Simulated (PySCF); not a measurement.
# C2H10AlNO: core binding energies at several levels of theory, part 2 of 4

PySCF 2.14.0. Atoms count from 0. The steps go on from the part before.

### 5 Core holes by ΔSCF: PBE0, X2C

Job settings and geometry (Å):

```
{"job": {"kind": "xps", "xc": "PBE0"}, "charge": 0, "multiplicity": 1}
C      2.288519    -0.312315    -0.711119
C      1.404030    -0.580656     0.494606
O      0.057523    -0.389218     0.230058
Al    -0.949917     0.988160    -0.120970
N     -2.657573    -0.077502     0.252231
H      2.193573     0.734454    -1.044276
H      3.349339    -0.499906    -0.480060
H      1.996865    -0.958023    -1.554017
H      1.743649     0.056169     1.339403
H      1.561686    -1.626224     0.825927
H     -1.014529     2.136407     1.000902
H     -1.164916     1.398490    -1.657026
H     -2.842950    -0.732438    -0.508710
H     -2.475999    -0.634090     1.089647
H     -3.501191     0.474916     0.407003
```

With the program's defaults for keys left out, this is: delta-SCF UKS PBE0, pcX-2 on the ionised atom, pcseg-1 elsewhere, spin-free X2C.

Output:

```text
ground state, core basis on atom 0 (C), 155 functions
  cycle   1  E = -454.69973693  |g| = 7.26e-01
  cycle   2  E = -454.50324556  |g| = 1.23e+00
  cycle   3  E = -454.80794783  |g| = 1.14e-01
  cycle   4  E = -454.81027950  |g| = 5.00e-02
  cycle   5  E = -454.81083934  |g| = 7.08e-03
  cycle   6  E = -454.81085031  |g| = 2.24e-03
  cycle   7  E = -454.81085211  |g| = 4.69e-04
  E(ground) = -454.81068606 Eh
hole in C 1s of atom 0
  cycle   1  E = -443.61918719  |g| = 1.51e+00
  cycle   2  E = -443.30438578  |g| = 1.57e+00
  cycle   3  E = -444.13722929  |g| = 2.74e-01
  cycle   4  E = -444.15626896  |g| = 1.68e-01
  cycle   5  E = -444.16661737  |g| = 2.08e-02
  cycle   6  E = -444.16680093  |g| = 2.97e-03
  cycle   7  E = -444.16680976  |g| = 1.77e-03
  cycle   8  E = -444.16681174  |g| = 9.77e-04
  cycle   9  E = -444.16681230  |g| = 1.93e-04
  E(ion) = -444.16659229 Eh   <S^2> = 0.7629   hole on atom = 1.000   binding energy = 289.641 eV
ground state, core basis on atom 1 (C), 155 functions
  cycle   1  E = -454.81309031  |g| = 5.90e-02
  cycle   2  E = -454.81307869  |g| = 1.83e-02
  cycle   3  E = -454.81308837  |g| = 1.74e-02
  cycle   4  E = -454.81314690  |g| = 2.45e-03
  cycle   5  E = -454.81314874  |g| = 1.82e-04
  E(ground) = -454.81308952 Eh
hole in C 1s of atom 1
  cycle   1  E = -443.57037737  |g| = 1.51e+00
  cycle   2  E = -443.09949753  |g| = 1.71e+00
  cycle   3  E = -444.08567897  |g| = 2.97e-01
  cycle   4  E = -444.11093825  |g| = 1.49e-01
  cycle   5  E = -444.11890646  |g| = 3.13e-02
  cycle   6  E = -444.11930970  |g| = 5.80e-03
  cycle   7  E = -444.11932842  |g| = 2.61e-03
  cycle   8  E = -444.11933465  |g| = 1.10e-03
  cycle   9  E = -444.11933618  |g| = 4.66e-04
  E(ion) = -444.11914528 Eh   <S^2> = 0.7645   hole on atom = 1.000   binding energy = 290.997 eV
ground state, core basis on atom 2 (O), 155 functions
  cycle   1  E = -454.84136401  |g| = 9.20e-02
  cycle   2  E = -454.84118183  |g| = 4.49e-02
  cycle   3  E = -454.84119388  |g| = 4.48e-02
  cycle   4  E = -454.84152904  |g| = 3.16e-03
  cycle   5  E = -454.84153278  |g| = 4.46e-04
  E(ground) = -454.84158092 Eh
hole in O 1s of atom 2
  cycle   1  E = -434.32688368  |g| = 2.24e+00
  cycle   2  E = -434.09183934  |g| = 2.07e+00
  cycle   3  E = -435.13263640  |g| = 2.86e-01
  cycle   4  E = -435.15484599  |g| = 6.30e-02
  cycle   5  E = -435.15641005  |g| = 2.11e-02
  cycle   6  E = -435.15662305  |g| = 2.68e-03
  cycle   7  E = -435.15662551  |g| = 1.20e-03
  cycle   8  E = -435.15662664  |g| = 5.69e-04
  cycle   9  E = -435.15662685  |g| = 1.24e-04
  E(ion) = -435.15653794 Eh   <S^2> = 0.7581   hole on atom = 1.000   binding energy = 535.657 eV
ground state, core basis on atom 3 (Al), 166 functions
  cycle   1  E = -454.85745561  |g| = 1.81e-01
  cycle   2  E = -454.85717777  |g| = 6.33e-02
  cycle   3  E = -454.85690369  |g| = 7.19e-02
  cycle   4  E = -454.85784661  |g| = 6.49e-03
  cycle   5  E = -454.85785318  |g| = 5.16e-04
  cycle   6  E = -454.85785156  |g| = 1.42e-04
  E(ground) = -454.85780453 Eh
hole in Al 1s of atom 3
  cycle   1  E = -396.37440354  |g| = 4.02e+00
  cycle   2  E = -396.95532536  |g| = 1.71e+00
  cycle   3  E = -397.32460291  |g| = 3.90e-01
  cycle   4  E = -397.35597562  |g| = 2.85e-01
  cycle   5  E = -397.38737556  |g| = 5.39e-02
  cycle   6  E = -397.38866875  |g| = 1.03e-02
  cycle   7  E = -397.38870912  |g| = 3.67e-03
  cycle   8  E = -397.38871496  |g| = 5.61e-04
  cycle   9  E = -397.38871645  |g| = 2.38e-04
  E(ion) = -397.38870402 Eh   <S^2> = 0.7518   hole on atom = 1.000   binding energy = 1563.814 eV
hole in Al 2p of atom 3
  cycle   1  E = -451.67471763  |g| = 1.08e+00
  cycle   2  E = -451.80539749  |g| = 7.14e-01
  cycle   3  E = -451.93954773  |g| = 1.41e-01
  cycle   4  E = -451.94504371  |g| = 8.74e-02
  cycle   5  E = -451.94786528  |g| = 1.86e-02
  cycle   6  E = -451.94801946  |g| = 4.17e-03
  cycle   7  E = -451.94802817  |g| = 7.40e-04
  cycle   8  E = -451.94802826  |g| = 3.13e-04
  E(ion) = -451.94801048 Eh   <S^2> = 0.7519   hole on atom = 1.003   binding energy = 79.180 eV
  2p3/2 = 78.953 eV   2p1/2 = 79.383 eV
ground state, core basis on atom 4 (N), 155 functions
  cycle   1  E = -454.82183209  |g| = 7.35e-02
  cycle   2  E = -454.82182514  |g| = 2.16e-02
  cycle   3  E = -454.82181715  |g| = 2.29e-02
  cycle   4  E = -454.82191688  |g| = 1.78e-03
  cycle   5  E = -454.82191642  |g| = 5.56e-04
  cycle   6  E = -454.82191862  |g| = 4.99e-05
  E(ground) = -454.82175409 Eh
hole in N 1s of atom 4
  cycle   1  E = -439.19110073  |g| = 1.86e+00
  cycle   2  E = -436.99757475  |g| = 2.50e+00
  cycle   3  E = -439.62779664  |g| = 6.93e-01
  cycle   4  E = -439.78826324  |g| = 4.23e-01
  cycle   5  E = -439.85521127  |g| = 1.10e-01
  cycle   6  E = -439.85936221  |g| = 3.67e-02
  cycle   7  E = -439.85995978  |g| = 6.04e-03
  cycle   8  E = -439.85998274  |g| = 1.38e-03
  cycle   9  E = -439.85998384  |g| = 6.03e-04
  cycle  10  E = -439.85998417  |g| = 1.65e-04
  E(ion) = -439.85991772 Eh   <S^2> = 0.7602   hole on atom = 1.000   binding energy = 407.132 eV
```

Run time: 42 s. Hardware: 1 thread of Arm Neoverse V2, shared host; peak memory 0.69 GiB.

The holes in one table. −ε is the ground-state orbital energy:

```
       hole  stands for                       environment  ΔSCF (eV; 2p as the shell's mean)  −ε (eV)   ⟨S²⟩
  C1s on C0          C0                     methyl carbon                             289.64    277.6  0.763
  C1s on C1          C1               sp3 CH2 bonded to O                             291.00    279.0  0.764
  O1s on O2          O2            oxygen bonded to C, Al                             535.66    521.4  0.758
Al1s on Al3         Al3     aluminium bonded to N, O, 2 H                            1563.81   1529.5  0.752
Al2p on Al3         Al3     aluminium bonded to N, O, 2 H                              79.10     72.3  0.752
  N1s on N4          N4  donor nitrogen of a Lewis adduct                             407.13    393.5  0.760
```

With the spin-orbit splitting: Al3 2p3/2 78.95, 2p1/2 79.38 eV. The table gives each 2p level as the mean over the whole 2p shell (two parts 2p3/2, one part 2p1/2), which differs a little from the single hole in the log.

### 6 Core-electron binding energies: PBE, X2C

The job, as its differences from that of step 5:

```diff
@@ -1,2 +1,2 @@
-{"job": {"kind": "xps", "xc": "PBE0"}, "charge": 0, "multiplicity": 1}
+{"job": {"kind": "xps", "xc": "PBE"}, "charge": 0, "multiplicity": 1}
 C      2.288519    -0.312315    -0.711119
```

Level: delta-SCF UKS PBE, pcX-2 on the ionised atom, pcseg-1 elsewhere, spin-free X2C.

Output:

```text
ground state, core basis on atom 0 (C), 155 functions
  cycle   1  E = -454.60102674  |g| = 8.69e-01
  cycle   2  E = -453.13967052  |g| = 2.53e+00
  cycle   3  E = -454.73544176  |g| = 3.59e-01
  cycle   4  E = -454.75961482  |g| = 1.90e-01
  cycle   5  E = -454.76691971  |g| = 3.23e-02
  cycle   6  E = -454.76722762  |g| = 1.13e-02
  cycle   7  E = -454.76725254  |g| = 2.99e-03
  cycle   8  E = -454.76725664  |g| = 5.14e-04
  cycle   9  E = -454.76725729  |g| = 2.34e-04
  E(ground) = -454.76701841 Eh
hole in C 1s of atom 0
  cycle   1  E = -443.58707816  |g| = 1.52e+00
  cycle   2  E = -441.72681458  |g| = 2.31e+00
  cycle   3  E = -444.01893843  |g| = 4.88e-01
  cycle   4  E = -444.05562508  |g| = 4.60e-01
  cycle   5  E = -444.13192671  |g| = 1.06e-01
  cycle   6  E = -444.13663776  |g| = 2.11e-02
  cycle   7  E = -444.13682004  |g| = 8.93e-03
  cycle   8  E = -444.13685709  |g| = 2.57e-03
  cycle   9  E = -444.13686059  |g| = 1.15e-03
  cycle  10  E = -444.13686124  |g| = 5.10e-04
  cycle  11  E = -444.13686067  |g| = 1.10e-04
  E(ion) = -444.13654171 Eh   <S^2> = 0.7606   hole on atom = 1.000   binding energy = 289.270 eV
ground state, core basis on atom 1 (C), 155 functions
  cycle   1  E = -454.76914720  |g| = 7.34e-02
  cycle   2  E = -454.76903233  |g| = 3.06e-02
  cycle   3  E = -454.76893302  |g| = 3.84e-02
  cycle   4  E = -454.76921038  |g| = 7.05e-03
  cycle   5  E = -454.76922306  |g| = 5.62e-04
  cycle   6  E = -454.76922330  |g| = 1.32e-04
  E(ground) = -454.76912682 Eh
hole in C 1s of atom 1
  cycle   1  E = -443.53951531  |g| = 1.52e+00
  cycle   2  E = -440.32924301  |g| = 2.70e+00
  cycle   3  E = -443.62202213  |g| = 1.01e+00
  cycle   4  E = -443.97110053  |g| = 5.68e-01
  cycle   5  E = -444.08396223  |g| = 1.26e-01
  cycle   6  E = -444.08999871  |g| = 2.55e-02
  cycle   7  E = -444.09031966  |g| = 7.62e-03
  cycle   8  E = -444.09034629  |g| = 2.52e-03
  cycle   9  E = -444.09034963  |g| = 5.23e-04
  cycle  10  E = -444.09034923  |g| = 3.37e-04
  E(ion) = -444.09006638 Eh   <S^2> = 0.7616   hole on atom = 1.000   binding energy = 290.592 eV
ground state, core basis on atom 2 (O), 155 functions
  cycle   1  E = -454.79714718  |g| = 1.15e-01
  cycle   2  E = -454.79631027  |g| = 7.82e-02
  cycle   3  E = -454.79600765  |g| = 8.94e-02
  cycle   4  E = -454.79737429  |g| = 6.47e-03
  cycle   5  E = -454.79738307  |g| = 1.22e-03
  cycle   6  E = -454.79738413  |g| = 1.87e-04
  E(ground) = -454.79741360 Eh
hole in O 1s of atom 2
  cycle   1  E = -434.28830891  |g| = 2.26e+00
  cycle   2  E = -433.45201843  |g| = 2.50e+00
  cycle   3  E = -435.05351258  |g| = 4.39e-01
  cycle   4  E = -435.10508186  |g| = 1.78e-01
  cycle   5  E = -435.11920921  |g| = 6.06e-02
  cycle   6  E = -435.12080831  |g| = 7.26e-03
  cycle   7  E = -435.12083311  |g| = 2.67e-03
  cycle   8  E = -435.12083524  |g| = 9.36e-04
  cycle   9  E = -435.12083538  |g| = 1.30e-04
  E(ion) = -435.12064947 Eh   <S^2> = 0.7565   hole on atom = 1.000   binding energy = 535.432 eV
ground state, core basis on atom 3 (Al), 166 functions
  cycle   1  E = -454.81391580  |g| = 2.30e-01
  cycle   2  E = -454.81325074  |g| = 8.24e-02
  cycle   3  E = -454.81130300  |g| = 1.27e-01
  cycle   4  E = -454.81429597  |g| = 1.82e-02
  cycle   5  E = -454.81434975  |g| = 1.50e-03
  cycle   6  E = -454.81434984  |g| = 5.08e-04
  cycle   7  E = -454.81435091  |g| = 1.04e-04
  E(ground) = -454.81427794 Eh
hole in Al 1s of atom 3
  cycle   1  E = -396.35646030  |g| = 4.04e+00
  cycle   2  E = -396.41238058  |g| = 2.20e+00
  cycle   3  E = -397.07111867  |g| = 7.81e-01
  cycle   4  E = -397.22467164  |g| = 6.20e-01
  cycle   5  E = -397.36517679  |g| = 1.80e-01
  cycle   6  E = -397.38035884  |g| = 4.68e-02
  cycle   7  E = -397.38108660  |g| = 2.02e-02
  cycle   8  E = -397.38128372  |g| = 3.84e-03
  cycle   9  E = -397.38128967  |g| = 1.45e-03
  cycle  10  E = -397.38129139  |g| = 2.26e-04
  E(ion) = -397.38126442 Eh   <S^2> = 0.7514   hole on atom = 1.000   binding energy = 1562.832 eV
hole in Al 2p of atom 3
  cycle   1  E = -451.63511631  |g| = 1.09e+00
  cycle   2  E = -451.56128115  |g| = 1.01e+00
  cycle   3  E = -451.86319824  |g| = 3.27e-01
  cycle   4  E = -451.90116110  |g| = 1.71e-01
  cycle   5  E = -451.91158164  |g| = 4.70e-02
  cycle   6  E = -451.91260181  |g| = 1.56e-02
  cycle   7  E = -451.91271428  |g| = 2.58e-03
  cycle   8  E = -451.91271622  |g| = 1.17e-03
  cycle   9  E = -451.91271706  |g| = 2.93e-04
  E(ion) = -451.91268341 Eh   <S^2> = 0.7514   hole on atom = 1.003   binding energy = 78.956 eV
  2p3/2 = 78.713 eV   2p1/2 = 79.154 eV
ground state, core basis on atom 4 (N), 155 functions
  cycle   1  E = -454.77818535  |g| = 9.26e-02
  cycle   2  E = -454.77802121  |g| = 3.93e-02
  cycle   3  E = -454.77787848  |g| = 4.89e-02
  cycle   4  E = -454.77833994  |g| = 5.95e-03
  cycle   5  E = -454.77834818  |g| = 2.12e-03
  cycle   6  E = -454.77835023  |g| = 2.12e-04
  E(ground) = -454.77812125 Eh
hole in N 1s of atom 4
  cycle   1  E = -439.16009222  |g| = 1.87e+00
  cycle   2  E = -429.86698405  |g| = 3.68e+00
  cycle   3  E = -439.31901026  |g| = 9.90e-01
  cycle   4  E = -439.55359664  |g| = 8.17e-01
  cycle   5  E = -439.80358506  |g| = 2.52e-01
  cycle   6  E = -439.82644630  |g| = 1.06e-01
  cycle   7  E = -439.83146747  |g| = 1.49e-02
  cycle   8  E = -439.83159878  |g| = 2.95e-03
  cycle   9  E = -439.83160395  |g| = 6.96e-04
  cycle  10  E = -439.83160393  |g| = 1.68e-04
  E(ion) = -439.83151189 Eh   <S^2> = 0.7590   hole on atom = 1.000   binding energy = 406.718 eV
```

It took 23 s on 1 thread of Arm Neoverse V2, shared host; peak memory 0.66 GiB.

The holes in one table. −ε is the ground-state orbital energy:

| hole | stands for | environment | ΔSCF (eV; 2p as the shell's mean) | −ε (eV) | ⟨S²⟩ |
| --- | --- | --- | --- | --- | --- |
| C1s on C0 | C0 | methyl carbon | 289.27 | 268.3 | 0.761 |
| C1s on C1 | C1 | sp3 CH2 bonded to O | 290.59 | 269.7 | 0.762 |
| O1s on O2 | O2 | oxygen bonded to C, Al | 535.43 | 509.1 | 0.756 |
| Al1s on Al3 | Al3 | aluminium bonded to N, O, 2 H | 1562.83 | 1508.2 | 0.751 |
| Al2p on Al3 | Al3 | aluminium bonded to N, O, 2 H | 78.86 | 67.5 | 0.751 |
| N1s on N4 | N4 | donor nitrogen of a Lewis adduct | 406.72 | 382.6 | 0.759 |

With the spin-orbit splitting: Al3 2p3/2 78.71, 2p1/2 79.15 eV. The table gives each 2p level as the mean over the whole 2p shell (two parts 2p3/2, one part 2p1/2), which differs a little from the single hole in the log.

### 7 X-ray photoelectron lines: HF, X2C

The job, as its differences from that of step 6:

```diff
@@ -1,2 +1,2 @@
-{"job": {"kind": "xps", "xc": "PBE"}, "charge": 0, "multiplicity": 1}
+{"job": {"kind": "xps", "xc": "HF"}, "charge": 0, "multiplicity": 1}
 C      2.288519    -0.312315    -0.711119
```

Method: delta-SCF UKS HF, pcX-2 on the ionised atom, pcseg-1 elsewhere, spin-free X2C.

Output:

```text
ground state, core basis on atom 0 (C), 155 functions
  cycle   1  E = -453.20480225  |g| = 6.36e-01
  cycle   2  E = -453.28110343  |g| = 3.85e-01
  cycle   3  E = -453.30899674  |g| = 6.69e-02
  cycle   4  E = -453.31036007  |g| = 1.20e-02
  cycle   5  E = -453.31040466  |g| = 3.25e-03
  cycle   6  E = -453.31040839  |g| = 6.97e-04
  cycle   7  E = -453.31040863  |g| = 1.83e-04
  E(ground) = -453.31040863 Eh
hole in C 1s of atom 0
  cycle   1  E = -442.10579084  |g| = 1.49e+00
  cycle   2  E = -442.46950417  |g| = 7.41e-01
  cycle   3  E = -442.64717681  |g| = 1.02e-01
  cycle   4  E = -442.65143174  |g| = 2.70e-02
  cycle   5  E = -442.65195470  |g| = 1.65e-02
  cycle   6  E = -442.65240367  |g| = 8.57e-03
  cycle   7  E = -442.65259803  |g| = 2.29e-03
  cycle   8  E = -442.65260937  |g| = 7.28e-04
  cycle   9  E = -442.65261008  |g| = 2.37e-04
  E(ion) = -442.65261008 Eh   <S^2> = 0.7859   hole on atom = 1.000   binding energy = 290.013 eV
ground state, core basis on atom 1 (C), 155 functions
  cycle   1  E = -453.31330290  |g| = 2.75e-02
  cycle   2  E = -453.31338717  |g| = 4.70e-03
  cycle   3  E = -453.31339234  |g| = 1.99e-03
  cycle   4  E = -453.31339328  |g| = 3.81e-04
  E(ground) = -453.31339328 Eh
hole in C 1s of atom 1
  cycle   1  E = -442.05453713  |g| = 1.49e+00
  cycle   2  E = -442.39449322  |g| = 7.96e-01
  cycle   3  E = -442.59600142  |g| = 1.27e-01
  cycle   4  E = -442.60229680  |g| = 3.73e-02
  cycle   5  E = -442.60311085  |g| = 1.87e-02
  cycle   6  E = -442.60366792  |g| = 1.13e-02
  cycle   7  E = -442.60402948  |g| = 3.97e-03
  cycle   8  E = -442.60407087  |g| = 1.22e-03
  cycle   9  E = -442.60407321  |g| = 5.04e-04
  cycle  10  E = -442.60407360  |g| = 2.42e-04
  E(ion) = -442.60407360 Eh   <S^2> = 0.7947   hole on atom = 1.000   binding energy = 291.415 eV
ground state, core basis on atom 2 (O), 155 functions
  cycle   1  E = -453.34328150  |g| = 3.71e-02
  cycle   2  E = -453.34341566  |g| = 9.18e-03
  cycle   3  E = -453.34342875  |g| = 5.08e-03
  cycle   4  E = -453.34343318  |g| = 6.17e-04
  cycle   5  E = -453.34343335  |g| = 2.40e-04
  E(ground) = -453.34343335 Eh
hole in O 1s of atom 2
  cycle   1  E = -432.83855231  |g| = 2.21e+00
  cycle   2  E = -433.36774138  |g| = 1.17e+00
  cycle   3  E = -433.65839613  |g| = 1.02e-01
  cycle   4  E = -433.66137020  |g| = 2.08e-02
  cycle   5  E = -433.66170086  |g| = 1.10e-02
  cycle   6  E = -433.66182640  |g| = 3.81e-03
  cycle   7  E = -433.66184471  |g| = 9.67e-04
  cycle   8  E = -433.66184578  |g| = 3.29e-04
  E(ion) = -433.66184578 Eh   <S^2> = 0.7683   hole on atom = 1.000   binding energy = 535.563 eV
ground state, core basis on atom 3 (Al), 166 functions
  cycle   1  E = -453.35930013  |g| = 7.07e-02
  cycle   2  E = -453.35962541  |g| = 2.27e-02
  cycle   3  E = -453.35969805  |g| = 1.01e-02
  cycle   4  E = -453.35971705  |g| = 6.32e-04
  cycle   5  E = -453.35971723  |g| = 1.67e-04
  E(ground) = -453.35971723 Eh
hole in Al 1s of atom 3
  cycle   1  E = -394.81387245  |g| = 3.96e+00
  cycle   2  E = -395.72251051  |g| = 9.46e-01
  cycle   3  E = -395.79624807  |g| = 6.80e-02
  cycle   4  E = -395.79719231  |g| = 2.69e-02
  cycle   5  E = -395.79747062  |g| = 6.72e-03
  cycle   6  E = -395.79750096  |g| = 2.28e-03
  cycle   7  E = -395.79750776  |g| = 1.22e-03
  cycle   8  E = -395.79751117  |g| = 5.68e-04
  cycle   9  E = -395.79751207  |g| = 1.97e-04
  E(ion) = -395.79751207 Eh   <S^2> = 0.7538   hole on atom = 1.000   binding energy = 1566.347 eV
hole in Al 2p of atom 3
  cycle   1  E = -450.20622005  |g| = 1.07e+00
  cycle   2  E = -450.45441658  |g| = 3.22e-01
  cycle   3  E = -450.46861935  |g| = 3.02e-02
  cycle   4  E = -450.46898875  |g| = 1.50e-02
  cycle   5  E = -450.46909963  |g| = 5.10e-03
  cycle   6  E = -450.46912863  |g| = 2.36e-03
  cycle   7  E = -450.46913810  |g| = 1.22e-03
  cycle   8  E = -450.46914148  |g| = 4.34e-04
  E(ion) = -450.46914148 Eh   <S^2> = 0.7548   hole on atom = 1.003   binding energy = 78.657 eV
  2p3/2 = 78.489 eV   2p1/2 = 78.890 eV
ground state, core basis on atom 4 (N), 155 functions
  cycle   1  E = -453.32101521  |g| = 2.95e-02
  cycle   2  E = -453.32110233  |g| = 4.69e-03
  cycle   3  E = -453.32110716  |g| = 2.28e-03
  cycle   4  E = -453.32110823  |g| = 3.66e-04
  E(ground) = -453.32110823 Eh
hole in N 1s of atom 4
  cycle   1  E = -437.68007752  |g| = 1.83e+00
  cycle   2  E = -438.11751703  |g| = 9.37e-01
  cycle   3  E = -438.34182148  |g| = 1.00e-01
  cycle   4  E = -438.34517221  |g| = 2.06e-02
  cycle   5  E = -438.34566641  |g| = 1.18e-02
  cycle   6  E = -438.34585381  |g| = 5.97e-03
  cycle   7  E = -438.34590095  |g| = 1.70e-03
  cycle   8  E = -438.34590504  |g| = 5.37e-04
  cycle   9  E = -438.34590530  |g| = 1.53e-04
  E(ion) = -438.34590530 Eh   <S^2> = 0.7752   hole on atom = 1.000   binding energy = 407.496 eV
```

Run time: 24 s. Hardware: 1 thread of Arm Neoverse V2, shared host; peak memory 0.61 GiB.

Binding energies by hole, beside the orbital energy of the ground state; the difference holds orbital relaxation and, for a density functional, its self-interaction error:

| hole | stands for | environment | ΔSCF (eV; 2p as the shell's mean) | −ε (eV) | ⟨S²⟩ |
| --- | --- | --- | --- | --- | --- |
| C1s on C0 | C0 | methyl carbon | 290.01 | 304.9 | 0.786 |
| C1s on C1 | C1 | sp3 CH2 bonded to O | 291.42 | 306.4 | 0.795 |
| O1s on O2 | O2 | oxygen bonded to C, Al | 535.56 | 558.0 | 0.768 |
| Al1s on Al3 | Al3 | aluminium bonded to N, O, 2 H | 1566.35 | 1593.1 | 0.754 |
| Al2p on Al3 | Al3 | aluminium bonded to N, O, 2 H | 78.62 | 85.8 | 0.755 |
| N1s on N4 | N4 | donor nitrogen of a Lewis adduct | 407.50 | 425.6 | 0.775 |

With the spin-orbit splitting: Al3 2p3/2 78.49, 2p1/2 78.89 eV. The table gives each 2p level as the mean over the whole 2p shell (two parts 2p3/2, one part 2p1/2), which differs a little from the single hole in the log.

[end of part 2 of 4]
